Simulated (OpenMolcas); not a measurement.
# CASPT2(6,6)/ANO-RCC-VDZP (DKH2, ipea shift 0.25 Eh, pt2 variant MS, real shift 0.2 Eh, 3 states averaged) run of singlet GaHOF+

Wanted: the vertical excitations of singlet GaHOF+. 

The results are computed with OpenMolcas 26.06.

## (1) The molecule

The species is GaHOF+ (4 atoms), meant as a singlet with charge +1. SMILES of the parent species: `[OH][Ga][F]`. Geometry: relaxed at PBE0-D4/def2-TZVP. That shape belongs to the parent species and isn't relaxed for this state.

Bond lengths: O1–Ga2 1.795 Å, Ga2–F3 1.759 Å, O1–H4 0.961 Å. Angles: O1–Ga2–F3 114.7°, Ga2–O1–H4 113.8°.

## (2) The excited states at CASPT2(6,6)/ANO-RCC-VDZP (DKH2, ipea shift 0.25 Eh, pt2 variant MS, real shift 0.2 Eh, 3 states averaged)

The input, step16.inp:

```
&GATEWAY
Coord
4
angstrom
O       -0.928500       0.061200      -0.333300
Ga       0.802400       0.214300       0.117400
F        1.450100      -1.148000       1.023000
H       -1.268400       0.812300      -0.827400
Basis
ANO-RCC-VDZP
Group
NoSym
&SEWARD
&RASSCF
FileOrb
$CurrDir/step2.RasOrb
Spin
1
Nactel
6 0 0
Inactive
21
Ras2
6
CIRoot
3 3 1
OrbListing
NoCore
OrbAppear
Compact
&CASPT2
Multistate
all
IPEA
0.25
Shift
0.2
```

Launch:

```console
export MOLCAS_MEM=1860
pymolcas step16.inp > step16.log
```

Log:

```text
--- Start Module: gateway ---

                                              &GATEWAY

                       available to each process: 1.9 GB of memory, 1 thread

++    Symmetry information:
      ---------------------

                    Character Table for C1

                             E
                    a        1  x, y, xy, Rz, z, xz, Ry, yz, Rx, I
--

++    Basis set information:
      ----------------------

      Basis set label: O.ANO-RCC...3S2P1D.

      Electronic valence basis set:
      ------------------
      Associated Effective Charge   8.000000 au
      Associated Actual Charge      8.000000 au
      Nuclear Model: Point charge

      Shell  nPrim  nBasis  Cartesian Spherical Contaminant
         s      14       3        X
         p       9       2        X
         d       4       1                 X

      Basis set label: GA.ANO-RCC...5S4P2D.

      Electronic valence basis set:
      ------------------
      Associated Effective Charge  31.000000 au
      Associated Actual Charge     31.000000 au
      Nuclear Model: Point charge

      Shell  nPrim  nBasis  Cartesian Spherical Contaminant
         s      20       5        X
         p      17       4        X
         d      11       2                 X

      Basis set label: F.ANO-RCC...3S2P1D.

      Electronic valence basis set:
      ------------------
      Associated Effective Charge   9.000000 au
      Associated Actual Charge      9.000000 au
      Nuclear Model: Point charge

      Shell  nPrim  nBasis  Cartesian Spherical Contaminant
         s      14       3        X
         p       9       2        X
         d       4       1                 X

      Basis set label: H.ANO-RCC...2S1P.

      Electronic valence basis set:
      ------------------
      Associated Effective Charge   1.000000 au
      Associated Actual Charge      1.000000 au
      Nuclear Model: Point charge

      Shell  nPrim  nBasis  Cartesian Spherical Contaminant
         s       8       2        X
         p       4       1        X
--

++    Molecular structure info:
      -------------------------

                    ************************************************
                    **** Cartesian Coordinates / bohr, angstrom ****
                    ************************************************

     Center  Label                x              y              z                     x              y              z
        1      O1              -1.754611       0.115651      -0.629846             -0.928500       0.061200      -0.333300
        2      GA2              1.516316       0.404968       0.221854              0.802400       0.214300       0.117400
        3      F3               2.740292      -2.169406       1.933190              1.450100      -1.148000       1.023000
        4      H4              -2.396929       1.535025      -1.563559             -1.268400       0.812300      -0.827400

                    ***************************************
                    *    InterNuclear Distances / bohr    *
                    ***************************************

               1 O1            2 GA2           3 F3            4 H4
    1 O1       0.000000
    2 GA2      3.392353        0.000000
    3 F3       5.656393        3.324784        0.000000
    4 H4       1.816319        4.447270        7.234714        0.000000

                    *******************************************
                    *    InterNuclear Distances / angstrom    *
                    *******************************************

               1 O1            2 GA2           3 F3            4 H4
    1 O1       0.000000
    2 GA2      1.795156        0.000000
    3 F3       2.993234        1.759400        0.000000
    4 H4       0.961155        2.353394        3.828446        0.000000
--

            Nuclear Potential Energy            182.36886747 au

--- Stop Module: gateway /rc=_RC_ALL_IS_WELL_ ---

--- Start Module: seward ---

                                              &SEWARD

                       available to each process: 1.9 GB of memory, 1 thread

               SEWARD will generate:
                  Multipole Moment integrals up to order  2
                  Kinetic Energy integrals
                  Nuclear Attraction integrals (point charge)
                  One-Electron Hamiltonian integrals
                  Velocity integrals
                  Relativistic Douglas-Kroll-Hess integrals:
                    - Parametrization         : EXP
                    - DKH order of Hamiltonian: 2
                    - DKH order of Properties : 0
                         - multipole moment operators
                         - electric potential operators
                         - contact operators
                  Orbital angular momentum around (  1.2017  -0.0944   0.3847 )
                  Velocity quadrupole around (  1.2017  -0.0944   0.3847 )
                  Atomic mean-field integrals
                  Two-Electron Repulsion integrals

                   Integrals are discarded if absolute value <: 1.00E-14
                   Integral cutoff threshold is set to       <: 1.00E-16

            Nuclear Potential Energy            182.36886747 au

      Basis set specifications :
      Symmetry species         a
      Basis functions           60

--- Stop Module: seward /rc=_RC_ALL_IS_WELL_ ---
--- Module seward spent 3 seconds ---

--- Start Module: rasscf ---

                                              &RASSCF

                       available to each process: 1.9 GB of memory, 1 thread

      Header of the ONEINT file:
      --------------------------

      OrdInt status: non-squared

[... 9 lines left out ...]
      Nuclear repulsion energy =  182.36886747
[... 40 lines left out ...]
      weights                                0.333 0.333 0.333
[... 27 lines left out ...]
                                         RASSCF iterations: Energy and convergence statistics
[... 10 lines left out ...]
      Convergence after 15 iterations
[... 7 lines left out ...]
      Note: transformation to natural orbitals
[... 2 lines left out ...]
      printout of CI-coefficients larger than  0.05 for root  1
      energy=   -2116.960638
      conf/sym  111111     Coeff  Weight
[... 6 lines left out ...]
      printout of CI-coefficients larger than  0.05 for root  2
      energy=   -2116.863684
      conf/sym  111111     Coeff  Weight
[... 6 lines left out ...]
      printout of CI-coefficients larger than  0.05 for root  3
      energy=   -2116.803112
      conf/sym  111111     Coeff  Weight
[... 8 lines left out ...]
      Natural orbitals and occupation numbers for root  1
[... 2 lines left out ...]
      Natural orbitals and occupation numbers for root  2
[... 2 lines left out ...]
      Natural orbitals and occupation numbers for root  3
[... 3 lines left out ...]
      *                                                    Final results                                                     *
[... 2 lines left out ...]
++    Final optimization conditions:
[... 3 lines left out ...]
      RASSCF energy for state  3                  -2116.80311179
[... 9 lines left out ...]
      Final state energy(ies):
[... 2 lines left out ...]
::    RASSCF root number  1 Total energy:  -2116.96063804
::    RASSCF root number  2 Total energy:  -2116.86368449
::    RASSCF root number  3 Total energy:  -2116.80311179
[... 76 lines left out ...]
      Von Neumann Entropy (Root   1) =  0.26466
[... 30 lines left out ...]
      Dipole Moment (debye):
[... 62 lines left out ...]
      Von Neumann Entropy (Root   2) =  1.19137
[... 30 lines left out ...]
      Dipole Moment (debye):
[... 62 lines left out ...]
      Von Neumann Entropy (Root   3) =  1.04689
[... 30 lines left out ...]
      Dipole Moment (debye):
[... 64 lines left out ...]
      Natural orbitals for root   1 are written to the RASORB.1 file
      Natural orbitals for root   2 are written to the RASORB.2 file
      Natural orbitals for root   3 are written to the RASORB.3 file
      Spin density orbitals for root   1 are written to the SPDORB.1 file
      Spin density orbitals for root   2 are written to the SPDORB.2 file
      Spin density orbitals for root   3 are written to the SPDORB.3 file
[... 53 lines left out ...]
      Imaginary shift                            0.00
[... 17 lines left out ...]
 Compute H0 matrices for state    1
[... 26 lines left out ...]
  FINAL CASPT2 RESULT:
[... 1 line left out ...]
      Reference energy:       -2116.9606380372
[... 3 lines left out ...]
      Total energy:           -2117.2806369950
[... 1 line left out ...]
      Reference weight:           0.91878
[... 27 lines left out ...]
 Compute H0 matrices for state    2
[... 27 lines left out ...]
  FINAL CASPT2 RESULT:
[... 1 line left out ...]
      Reference energy:       -2116.8636844939
[... 3 lines left out ...]
      Total energy:           -2117.1889544916
[... 1 line left out ...]
      Reference weight:           0.90150
[... 17 lines left out ...]
   (Skipping property calculation,
    use PROP keyword to activate)
--

++ CASPT2 computation for group   3

********************************************************************************
 Multi-State initialization phase begins for group   3
--------------------------------------------------------------------------------
********************************************************************************
 Compute H0 matrices for state    3
--------------------------------------------------------------------------------
--------------------------------------------------------------------------------
 H0 matrices have been computed.

********************************************************************************
  CASPT2 EQUATION SOLUTION
--------------------------------------------------------------------------------

  Total nr of CASPT2 parameters:
   Before reduction:       91569
   After  reduction:       89876

 Variance of |WF0>:       1.3400666347

 The contributions to the second order correlation energy in atomic units.
-----------------------------------------------------------------------------------------------------------------------------
  IT.      VJTU        VJTI        ATVX        AIVX        VJAI        BVAT        BJAT        BJAI        TOTAL       RNORM
-----------------------------------------------------------------------------------------------------------------------------
   1    -0.003711   -0.001311   -0.012430   -0.038102   -0.010898   -0.037580   -0.092343   -0.096165   -0.292540    0.010593
   2    -0.003949   -0.001389   -0.012356   -0.038241   -0.011109   -0.037629   -0.092460   -0.096267   -0.293400    0.004535
   3    -0.004010   -0.001415   -0.012407   -0.038383   -0.011188   -0.037672   -0.092592   -0.096334   -0.294003    0.001521
[... 4 lines of this table left out ...]
   8    -0.004044   -0.001407   -0.012404   -0.038322   -0.011152   -0.037658   -0.092552   -0.096306   -0.293845    0.000001
-----------------------------------------------------------------------------------------------------------------------------

  FINAL CASPT2 RESULT:

      Reference energy:       -2116.8031117936
      E2 (Non-variational):      -0.2938450146
      Shift correction:          -0.0198471415
      E2 (Variational):          -0.3136921561
      Total energy:           -2117.1168039497
      Residual norm:              0.0000002712
      Reference weight:           0.90972

      Contributions to the CASPT2 correlation energy
      Active & Virtual Only:         -0.0500615342
      One Inactive Excited:          -0.1349183405
      Two Inactive Excited:          -0.1088651399

++ Denominators, etc.
--------------------------------------------------------------------------------------------------------------
 Report on small energy denominators, large coefficients, and large energy contributions.
CASE  SYMM ACTIVE-MIX  NON-ACTIVE INDICES          DENOMINATOR     RHS VALUE       COEFFICIENT     CONTRIBUTION
VJTU     1  Mu1.0001  In1.019                       0.05078811      0.00543664     -0.04199672     -0.00022832
VJTU     1  Mu1.0002  In1.019                       0.29324935     -0.00000098      0.00000304     -0.00000000
VJTU     1  Mu1.0001  In1.021                      -0.08629518     -0.01044442      0.09604966     -0.00100318
[... 18 lines of this table left out ...]
BJAIP    1  Se1.036 In1.020 Se1.036 In1.020         3.16398536      0.10596754     -0.03108371     -0.00329386
--

   (Skipping property calculation,
    use PROP keyword to activate)
--

  Total CASPT2 energies:
::    CASPT2 Root  1     Total energy:  -2117.28063699
::    CASPT2 Root  2     Total energy:  -2117.18895449
::    CASPT2 Root  3     Total energy:  -2117.11680395

++ Multi-State CASPT2 section:
********************************************************************************
  MULTI-STATE CASPT2 SECTION
--------------------------------------------------------------------------------

  Output diagonal energies have been shifted. Add    2117.0000000000000

  Effective Hamiltonian matrix (Symmetric):

                1               2               3
   1     -4234.28063699
   2        -0.00000002  -4234.18895449
   3         0.00683043      0.00000003  -4234.11680395

       Total MS-CASPT2 energies:
::    MS-CASPT2 Root  1     Total energy:  -2117.28092127
::    MS-CASPT2 Root  2     Total energy:  -2117.18895449
::    MS-CASPT2 Root  3     Total energy:  -2117.11651967

       Eigenvectors:
            0.99913504     -0.00000022      0.04158322
            0.00000020      1.00000000      0.00000045
           -0.04158322     -0.00000044      0.99913504

--

  THE ORIGINAL CI ARRAYS ARE NOW MIXED AS LINEAR
  COMBINATIONS, GIVEN BY THE EIGENVECTORS.
  A NEW JOBIPH FILE NAMED 'JOBMIX' IS PREPARED.
********************************************************************************

++ Mixed CI coefficients:
  The CI coefficients for the MIXED state nr.   1
--------------------------------------------------------------------------------
 CI COEFFICIENTS LARGER THAN  5.00E-02
  Occupation of active orbitals, and spin coupling
  of open shells. (u,d: Spin up or down).
  SGUGA info is (Midvert:IsyUp:UpperWalk/LowerWalk)
        Conf  SGUGA info        Occupation    Coefficient         Weight
           1  ( 1:1:   1/   1)   222000         -0.972909       0.946552
           5  ( 2:1:   1/   2)   2u2d00          0.075219       0.005658
           7  ( 2:1:   3/   2)   2u200d          0.061980       0.003841
[... 5 lines of this table left out ...]
          55  ( 4:1:   3/   3)   uu20dd         -0.057411       0.003296

  The CI coefficients for the MIXED state nr.   2
--------------------------------------------------------------------------------
 CI COEFFICIENTS LARGER THAN  5.00E-02
  Occupation of active orbitals, and spin coupling
  of open shells. (u,d: Spin up or down).
  SGUGA info is (Midvert:IsyUp:UpperWalk/LowerWalk)
        Conf  SGUGA info        Occupation    Coefficient         Weight
           2  ( 2:1:   1/   1)   22ud00         -0.969988       0.940876
           4  ( 2:1:   3/   1)   22u00d          0.086821       0.007538
          17  ( 3:1:   1/   2)   2ud200          0.115314       0.013297
[... 5 lines of this table left out ...]
         156  ( 7:1:   1/   1)   uuuddd         -0.051771       0.002680

  The CI coefficients for the MIXED state nr.   3
--------------------------------------------------------------------------------
 CI COEFFICIENTS LARGER THAN  5.00E-02
  Occupation of active orbitals, and spin coupling
  of open shells. (u,d: Spin up or down).
  SGUGA info is (Midvert:IsyUp:UpperWalk/LowerWalk)
        Conf  SGUGA info        Occupation    Coefficient         Weight
           1  ( 1:1:   1/   1)   222000          0.091380       0.008350
           8  ( 2:1:   1/   3)   u22d00          0.957267       0.916359
          35  ( 3:1:   1/   5)   ud2200          0.200979       0.040393
          38  ( 3:1:   4/   5)   ud2u0d          0.071950       0.005177
          42  ( 3:1:   2/   6)   022ud0          0.099972       0.009994
          44  ( 3:1:   4/   6)   022u0d         -0.066174       0.004379
          54  ( 4:1:   2/   3)   uu2d0d         -0.088577       0.007846

--

--- Stop Module: caspt2 /rc=_RC_ALL_IS_WELL_ ---
--- Module caspt2 spent 1 second ---

.##################.
.# Happy landing! #.
.##################.

    Timing: Wall=7.71 User=6.94 System=0.75
```

Wall time 8.1 s (1 thread of Arm Neoverse V2, shared host); peak memory 0.41 GiB.

The roots found:

```tsv
excited state	energy (eV)
1	2.503
2	4.474
```

## (3) Results

Level: CASPT2(6,6)/ANO-RCC-VDZP (DKH2, ipea shift 0.25 Eh, pt2 variant MS, real shift 0.2 Eh, 3 states averaged), 16 core orbitals frozen.

| quantity | value |
| --- | --- |
| energy of the lowest of 3 roots | -2117.28092 Eh |
| lowest excitation energy within this active space | 2.50 eV |
